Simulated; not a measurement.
# InWS4: a trial structure relaxed, part 2 of 3

The task: take a trial cell of InWS4 to zero force and stress.

DFT PBE, scalar-relativistic, plane waves, PAW. Earlier steps stand in the parts before.

## 4. Final relaxation

The end of the coarse run is made exact in the group found at a tolerance of 0.06 Å and reduced to its primitive cell.

Input file input.yaml:

```yaml
crystal:
  lattice:
    - [0.0, 3.767881759, 3.767881759]
    - [3.767881759, 0.0, 3.767881759]
    - [3.767881759, 3.767881759, 0.0]
  atoms:
    - { symbol: In, position: [0.0, 0.0, 0.0] }
    - { symbol: W, position: [0.75, 0.75, 0.75], spin: 1.89 }
    - { symbol: S, position: [0.376677698, 0.376677698, 0.8699669059] }
    - { symbol: S, position: [0.8699669059, 0.376677698, 0.376677698] }
    - { symbol: S, position: [0.376677698, 0.376677698, 0.376677698] }
    - { symbol: S, position: [0.376677698, 0.8699669059, 0.376677698] }
basis:
  ecutwfc: 420
kpoints:
  mp_grid: { grid: [10, 10, 10] }
hamiltonian:
  xc: pbe
scf:
  occupations: { method: gaussian, width: 0.1 }
output:
  forces: true
  stress: true
  eigenvalues: true
  populations: true
magnetization:
  spin_polarized: true
relax:
  adjacent_minimum: "off"
  f_tol: 0.01
  max_steps: 80
  cell: { stress_tol: 0.05 }
```

The run is started by

```bash
$ dft run input.yaml --threads 1 --pin off --max-ram 2560MiB --backend cpu --events-out ev --progress --plain --runs-dir out
```

Log:

```text
Warning: RAYON_NUM_THREADS=1 ignored (pool sized by the plan → 1); use --threads N
Engine: dft, x86_64-unknown-linux-gnu
Pseudopotentials: kind: paw
Pseudopotential: In, paw, valence charge 13, recommended cutoff 420 eV (normal), In.paw
Pseudopotential: W, paw, valence charge 14, recommended cutoff 420 eV (normal), W.paw
Pseudopotential: S, paw, valence charge 6, recommended cutoff 420 eV (normal), S.paw
Functional definition: PBE
  parameter kappa = 0.804
  parameter beta = 0.06672455060314922
  exchange = pbe_x(kappa = kappa, mu = beta*pi^2/3)
  correlation = pbe_c(beta = beta)
Crystal: 6 atoms, lattice volume = 106.985 Å³
Basis set: ecut = 420 eV, 2085 PW (Γ), exchange–correlation on 72×72×72 points (8 copies of the dense FFT grid, shifted against one another)
Bands: 33, of which v1, the nominal top of the filled ones, is band 26 counted from 1 (25 counted from 0)
Symmetry: 24 space group operations
Space group: F-43m (ITA 216), of the structure as read, at distance tolerance 4.7e-5 Å
Magnetic group: BNS 216.74 (UNI 1576), of the structure as read, at distance tolerance 4.7e-5 Å
k-points: 47 of 1000 (time reversal used)
Non-local potential: In, projectors of the file, l = 0: 2, l = 1: 2, l = 2: 2, l = 3: 2
Non-local potential: W, projectors of the file, l = 0: 3, l = 1: 2, l = 2: 2, l = 3: 1
Non-local potential: S, projectors of the file, l = 0: 2, l = 1: 2, l = 2: 2
PAW form: soft (Blöchl's): semilocal exchange-correlation on the pseudo side does not see the compensation charge
PAW one-centre angular grid: In, 590 points (default); XC on 64 Gauss nodes
PAW one-centre angular grid: W, 590 points (default); XC on 64 Gauss nodes
PAW one-centre angular grid: S, 110 points (default); XC on 64 Gauss nodes
Initial density: superposition of atomic densities (chi_scale 0.1, normalization cell, long waves kept (reshape's long-wave potential 0.01 eV rms))
Starting moments: Σ|m| = 1.89 μB on 1 of 6 sites
Initial wavefunctions: pseudopotential atomic-orbital guess
Functional: x = pbe(κ = 0.804, μ = 0.2195149727645171), c = pbe(β = 0.06672455060314922)
SCF iter   1: F=—  HF=-19583.717696 eV  |F-HF|=—  |Δ(HF+E_count)|=         —  Δρ=2.03e-2 (↑2.03e-2 ↓1.72e-2)  dr2=3.24e0  dr2_m=1.11e-2  M=1.955 μB ∫|m|=1.977 μB  β_m=0.30  ethr=3.10e-3  ⟨swp⟩=6.6  Hψ=13988  notcnv=0
Mixer restart at iter 1: flushing history
preconditioner: auto → Kerker (q_TF=auto, 2.411 Å⁻¹)  [metal: Δε(μ)=0.036 eV  Ē_g=9.784 eV  σ=0.100 eV  W_gap=0.20  n_scr=26 (ndim 8)  ℏωp=23.5 eV  f_vac=0.000  D(μ)=4.43/eV (n_scr^D=26)]
spin=Collinear: Kerker preconditioning applied to the charge; magnetization (m = ρ↑ − ρ↓) channel mixes plain (no charge-response kernel on spin).
SCF iter   2: F=—  HF=-19583.372778 eV  |F-HF|=—  |Δ(HF+E_count)|=   3.45e-1  Δρ=1.30e-2 (↑1.30e-2 ↓1.20e-2)  dr2=1.44e0  dr2_m=4.01e-3  M=1.942 μB ∫|m|=1.977 μB  β_m=0.58  ethr=3.10e-3  ⟨swp⟩=2.0  Hψ=4368  notcnv=0  defer=94
SCF iter   3: F=—  HF=-19582.979099 eV  |F-HF|=—  |Δ(HF+E_count)|=   3.94e-1  Δρ=3.79e-3 (↑3.79e-3 ↓3.22e-3)  dr2=9.73e-2  dr2_m=9.37e-4  M=1.923 μB ∫|m|=2.006 μB  β_m=0.79  ethr=2.83e-3  ⟨swp⟩=3.3  Hψ=5775  notcnv=0  defer=100
SCF iter   4: F=—  HF=-19583.081346 eV  |F-HF|=—  |Δ(HF+E_count)|=         —  Δρ=2.28e-3 (↑2.28e-3 ↓1.86e-3)  dr2=3.94e-3  dr2_m=3.71e-3  M=2.045 μB ∫|m|=2.163 μB  β_m=0.79  ethr=1.91e-4  ⟨swp⟩=2.0  Hψ=6732  notcnv=0  defer=108
Mixer restart at iter 4: flushing history
SCF iter   5: F=—  HF=-19583.080312 eV  |F-HF|=—  |Δ(HF+E_count)|=   1.03e-3  Δρ=1.30e-3 (↑1.30e-3 ↓1.29e-3)  dr2=5.97e-4  dr2_m=1.55e-3  M=2.090 μB ∫|m|=2.232 μB  β_m=0.89  ethr=7.72e-6  ⟨swp⟩=2.2  Hψ=4977  notcnv=0  defer=105
SCF iter   6: F=—  HF=-19583.080942 eV  |F-HF|=—  |Δ(HF+E_count)|=   6.30e-4  Δρ=6.82e-4 (↑5.50e-4 ↓6.82e-4)  dr2=2.00e-4  dr2_m=3.36e-4  M=2.139 μB ∫|m|=2.313 μB  β_m=0.95  ethr=1.17e-6  ⟨swp⟩=2.0  Hψ=5485  notcnv=0  defer=105
SCF iter   7: F=—  HF=-19583.081059 eV  |F-HF|=—  |Δ(HF+E_count)|=   1.17e-4  Δρ=3.62e-4 (↑3.62e-4 ↓2.87e-4)  dr2=4.06e-5  dr2_m=9.35e-5  M=2.160 μB ∫|m|=2.348 μB  β_m=0.97  ethr=3.93e-7  ⟨swp⟩=2.0  Hψ=5432  notcnv=0  defer=105
SCF iter   8: F=—  HF=-19583.081173 eV  |F-HF|=—  |Δ(HF+E_count)|=   1.14e-4  Δρ=1.34e-4 (↑1.34e-4 ↓6.38e-5)  dr2=3.52e-5  dr2_m=6.45e-6  M=2.181 μB ∫|m|=2.383 μB  β_m=0.99  ethr=7.97e-8  ⟨swp⟩=2.1  Hψ=5520  notcnv=0  defer=105
SCF iter   9: F=—  HF=-19583.081165 eV  |F-HF|=—  |Δ(HF+E_count)|=   8.07e-6  Δρ=6.54e-5 (↑6.54e-5 ↓3.43e-5)  dr2=2.68e-5  dr2_m=4.53e-7  M=2.188 μB ∫|m|=2.393 μB  β_m=0.99  ethr=6.91e-8  ⟨swp⟩=2.1  Hψ=4976  notcnv=0  defer=105
SCF iter  10: F=—  HF=-19583.081171 eV  |F-HF|=—  |Δ(HF+E_count)|=   6.45e-6  Δρ=2.46e-5 (↑2.46e-5 ↓1.72e-5)  dr2=4.66e-6  dr2_m=5.42e-8  M=2.187 μB ∫|m|=2.392 μB  β_m=1.00  ethr=5.26e-8  ⟨swp⟩=1.9  Hψ=3424  notcnv=0  defer=105
SCF iter  11: F=—  HF=-19583.081172 eV  |F-HF|=—  |Δ(HF+E_count)|=   3.34e-7  Δρ=7.48e-6 (↑7.48e-6 ↓2.87e-6)  dr2=2.77e-7  dr2_m=9.50e-9  M=2.187 μB ∫|m|=2.392 μB  β_m=1.00  ethr=9.13e-9  ⟨swp⟩=2.0  Hψ=3432  notcnv=0  defer=105
SCF iter  12: F=—  HF=-19583.081172 eV  |F-HF|=—  |Δ(HF+E_count)|=   1.95e-8  Δρ=4.03e-7 (↑4.03e-7 ↓2.43e-7)  dr2=8.21e-10  dr2_m=3.07e-11  M=2.187 μB ∫|m|=2.392 μB  β_m=1.00  ethr=5.43e-10  ⟨swp⟩=2.0  Hψ=3806  notcnv=0  defer=105
SCF iter  13: F=-19583.081172 eV  HF=-19583.081172 eV  |F-HF|=3.67e-10  |Δ(HF+E_count)|=  4.62e-10  Δρ=2.33e-7 (↑2.33e-7 ↓1.35e-7)  dr2=4.08e-10  dr2_m=4.50e-12  M=2.187 μB ∫|m|=2.392 μB  ethr=1.61e-12  ⟨swp⟩=6.5  Hψ=12170  notcnv=0
SCF 1 converged in 13 iterations: F = -19583.081172 eV  dr2 = 4.08e-10
relax step   1: F+E_penalty+E_count = -19583.08117173 eV  Δ(F+E_penalty+E_count) = +0.000e0 eV  max|allowed force component| = 4.696e-2 eV/Å  Δτ_max = 0.0000 Å  P = -0.928 GPa  Ω = 106.985 Å³  (13 SCF iters, dr2 threshold 1.00e-7 eV, accepted)
[... 16 lines left out ...]
relax step   2: F+E_penalty+E_count = -19583.08692029 eV  Δ(F+E_penalty+E_count) = -5.749e-3 eV  max|allowed force component| = 2.943e-2 eV/Å  Δτ_max = 0.0026 Å  P = -0.207 GPa  Ω = 105.642 Å³  energy of the carried Pulay correction = +2.076e-4 eV  (8 SCF iters, dr2 threshold 6.00e-7 eV, accepted)
[... 14 lines left out ...]
relax step   3: F+E_penalty+E_count = -19583.08767916 eV  Δ(F+E_penalty+E_count) = -7.589e-4 eV  max|allowed force component| = 3.182e-3 eV/Å  Δτ_max = 0.0043 Å  P = +0.029 GPa  Ω = 105.264 Å³  energy of the carried Pulay correction = +2.666e-4 eV  (9 SCF iters, dr2 threshold 1.07e-7 eV, accepted)
[... 10 lines left out ...]
relax step   4: F+E_penalty+E_count = -19583.08741874 eV  Δ(F+E_penalty+E_count) = +2.604e-4 eV  max|allowed force component| = 3.177e-3 eV/Å  Δτ_max = 0.0000 Å  P = +0.029 GPa  Ω = 105.264 Å³  stress off target by 2.92e-2 GPa  SCF on the basis re-selected at this cell (its energy is not comparable with the rows above)  (5 SCF iters)
basis re-selected at this cell: Δ(F+E_penalty+E_count) = +2.604e-4 eV, ΔP = +0.000 GPa vs the last step (what re-selecting the basis moved, of the pressure what is left beyond the Pulay correction that the steps carried, after the strain that the cell walked since its last selection, with what the two solves' SCF thresholds leave and, on support functions, any second-order correction that the steps lacked; it is no measure of the basis error at this ecutwfc). This SCF's stress stands 2.92e-2 GPa from its target on what of the cell is left free (relax.cell.stress_tol is 5.00e-2 GPa) and its largest allowed force component is 3.18e-3 eV/Å (relax.f_tol is 1.00e-2 eV/Å): within both
SCF converged after 5 iterations
Magnetization: 2.0489 μB (26.5244 up, 24.4756 down)
Absolute magnetization: 2.1927 μB (∫|ρ↑−ρ↓|, with the PAW one-centre terms)
Spin contamination: 0.1320 ħ² per cell (⟨S²⟩ above its minimum at these occupations)
Per-site moments (μB) at R_I (Å): [(-0.004147529809338153, 1.2838802165662369), (1.5976875238060162, 1.2797658748188105), (0.018401896332931374, 1.073798544210556), (0.01840189633293144, 1.073798544210556), (0.018401896332931544, 1.073798544210556), (0.018401896332931367, 1.073798544210556)]
Free energy (F): -19583.087419 eV
Harris-Foulkes:  -19583.087419 eV  (|F-HF|=1.82e-11)
Internal energy: -19583.065766 eV  (E = F + TS)
E sigma→0 (E₀):  -19583.076593 eV
Entropy (-TS):   -0.021652 eV (-3.609 meV/atom)
Fermi energy:    11.962894 eV
--- Per-component energies (eV) ---
  E_band       = -115.437827
  E_kinetic    = 1108.916235
  E_local      = -2208.945647  (includes V_loc(G=0)·N_el)
  E_nonlocal   = 489.075272
  E_hartree    = 811.345631
  E_xc         = -865.660216
  E_vxc        = -681.466608  (∫ρ·V_xc dr)
  E_paw        = -15116.675186  (= ΣΔE_a)
  E_vpaw       = -445.708395  (= ΣTr[D̂ρ^β])
  E_aug_tail   = -0.000024  (compensation charges beyond the density's cutoff)
  E_ewald      = -3801.121831
  E_smearing   = -0.021652  (= −TS)
  E_closure    = -0.000000  (closes the sum)
  Σ components = -19583.087419   (vs F -19583.087419, Δ=0.00e0)
--- Forces (eV/Å), atoms counted from 1 ---
  atom   1  In    -0.00000000    -0.00000000     0.00000000
  atom   2  W      0.00000000     0.00000000    -0.00000000
  atom   3  S     -0.00317745    -0.00317745     0.00317745
  atom   4  S      0.00317745    -0.00317745    -0.00317745
  atom   5  S      0.00317745     0.00317745     0.00317745
  atom   6  S     -0.00317745     0.00317745    -0.00317745
  max |Σ_I F_I| component: 3.47e-17 eV/Å
--- Stress (GPa, compression-positive) ---
        0.029244       0.000000       0.000000
        0.000000       0.029244      -0.000000
        0.000000      -0.000000       0.029244
  P = ⅓ Tr σ = 0.0292 GPa (0.292 kbar)
--- Band table (eV; the first three rows and the last of 94) ---
  k-point 0 ↑: bands = ["-63.0316", "-27.3363", "-27.3363", "-27.3363", "-4.8816", "-2.4984", "-2.4984", "-2.4984", "-2.4675", "-2.4675", "-0.1979", "-0.1979", "-0.1979", "3.0956", "5.3091", "5.3091", "5.3091", "6.6833", "6.6833", "7.1516", "11.0693", "11.0693", "11.0693", "12.5802", "12.5802", "12.7310", "12.7310", "12.7310", "13.3452", "13.3452", "13.3452", "13.6563", "14.1181"]
[... 3 lines left out ...]
--- Relaxed structure (3 steps of the walk, 3 accepted, 1 SCFs on fresh bases) ---
  F+E_penalty+E_count = -19583.08741874 eV   max|allowed force component| = 3.177e-3 eV/Å   (the final SCF, on the basis selected at the relaxed cell)
  cell:  # Å, volume = 105.2639 Å³
    - [-1.2076031717962546e-32, 3.7475710181846287, 3.7475710181846287]
    - [3.7475710181846287, 3.9743901856585595e-33, 3.7475710181846287]
    - [3.7475710181846287, 3.7475710181846287, -4.738695990592898e-33]
  atoms:
    - { symbol: In, position: [1.1536048329362794e-17, 1.1564823175332827e-17, 1.1574414790656177e-17] }
    - { symbol: W, position: [0.7500000000000001, 0.7500000000000001, 0.7500000000000001] }
    - { symbol: S, position: [0.37720689051814127, 0.37720689051814127, 0.8683793284455764] }
    - { symbol: S, position: [0.8683793284455764, 0.37720689051814127, 0.37720689051814116] }
    - { symbol: S, position: [0.37720689051814127, 0.37720689051814127, 0.37720689051814127] }
    - { symbol: S, position: [0.37720689051814127, 0.8683793284455764, 0.37720689051814116] }
--- Löwdin populations: 6 sites ---
  site symbol       q [e]    m [muB]
     0     In     13.1154     0.0028
     1      W     13.4437     1.9172
     2      S      5.9886     0.0221
     3      S      5.9886     0.0221
     4      S      5.9886     0.0221
     5      S      5.9886     0.0221
  spilling = 0.009542 (of n_electrons = 51.000000)
```

Wall time 5.4 min (1 thread of Intel Xeon at 2.50GHz (Skylake/Cascade Lake), shared host); peak memory 0.57 GiB.

Relaxation path:

| step | E - E(step 1) (eV/cell) | largest force component (eV/Å) | pressure (GPa) | volume (Å³) |
| --- | --- | --- | --- | --- |
| 1 | 0.0000 | 0.0470 | -0.93 | 106.98 |
| 2 | -0.0057 | 0.0294 | -0.21 | 105.64 |
| 3 | -0.0065 | 0.0032 | 0.03 | 105.26 |
| 4 | -0.0062 | 0.0032 | 0.03 | 105.26 |

Step 1 is the start. Step 4 repeats the geometry before it on a plane-wave basis chosen anew for that cell, so its energy need not be comparable with the rows above.

Lengths and angles in the start's conventional setting:

|  | before | after | change |
| --- | --- | --- | --- |
| a (Å) | 7.536 | 7.495 | -0.5 % |
| b (Å) | 7.536 | 7.495 | -0.5 % |
| c (Å) | 7.536 | 7.495 | -0.5 % |
| volume (Å³/atom) | 17.83 | 17.54 | -1.6 % |
| shortest distance (Å) | 2.629 | 2.603 | -1.0 % |
| space group (0.01 Å) | F-43m | F-43m | same |

The run keeps the 24 symmetry operations of the start, so it could not have lowered the symmetry.

By site:

```
atom  moment in the atom's sphere (μB)  Löwdin electrons
 In1                              0.00             13.12
  W2                              1.60             13.44
  S3                              0.02              5.99
  S4                              0.02              5.99
  S5                              0.02              5.99
  S6                              0.02              5.99
```

The Löwdin counts miss 0.49 of the 51 electrons, which the atomic orbitals do not span, so they are no charges.

[end of part 2 of 3]
